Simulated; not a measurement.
# Mg2NCl: the cost of one run

Computed with an electronic-structure code (DFT PBEsol, scalar-relativistic, plane waves, PAW, unless a step's input says otherwise).

1 further run of the same task is left out (it didn't finish).

## (1) Starting point

The structure is trigonal, space group R-3m (No. 166). The conventional cell has a = 3.321 Å, b = 3.321 Å, c = 18.009 Å, α = 90.00°, β = 90.00°, γ = 120.00°. Around Mg (site symmetry 3m) lie 3 N at 2.17 Å and 3 Cl at 2.76 Å. N (site symmetry -3m) has 6 Mg at 2.17 Å as nearest neighbours. Around Cl (site symmetry -3m) lie 6 Mg at 2.76 Å.

As a file:

```xyz
4
Lattice="1.6607 0.9588 6.0030 -1.6607 0.9588 6.0030 0.0000 -1.9176 6.0030" Properties=species:S:1:pos:R:3 pbc="T T T"
Mg    0.0000    0.0000    4.0127
Mg    0.0000    0.0000   13.9963
N     0.0000    0.0000    9.0045
Cl    0.0000    0.0000    0.0000
```

The structure comes from the Materials Project (structure only).

## (2) A change within the space group

The change: strain xx, yy, zz, yz, xz, xy = +2.2, +2.2, +3.7, +0.0, +0.0, +0.0 %; atoms moved by 0.06 Å root mean square, at most 0.08 Å.

The input, input.yaml:

```yaml
crystal:
  lattice:
    - [1.6978987616, 0.980282307, 6.2276083993]
    - [-1.6978987616, 0.980282307, 6.2276083993]
    - [0.0, -1.9605646142, 6.2276083993]
  atoms:
    - { symbol: Mg, position: [0.2181032926, 0.2181032926, 0.2181032926] }
    - { symbol: Mg, position: [0.7818967074, 0.7818967074, 0.7818967074] }
    - { symbol: "N", position: [0.5, 0.5, 0.5] }
    - { symbol: Cl, position: [0.0, 0.0, 0.0] }
basis:
  ecutwfc: 420
kpoints:
  mp_grid: { grid: [9, 9, 9] }
hamiltonian:
  xc: pbesol
scf:
  occupations: { method: gaussian, width: 0.02 }
output:
  forces: true
  stress: true
  eigenvalues: true
```

Started as:

```bash
dft run input.yaml --threads 1 --pin off --max-ram 1331MiB --backend cpu --events-out ev --progress --plain --runs-dir out
```

What time and memory should one allow on 1 thread of an x86-64 CPU, shared host?

About 10 s, with a peak of 0.39 GiB.
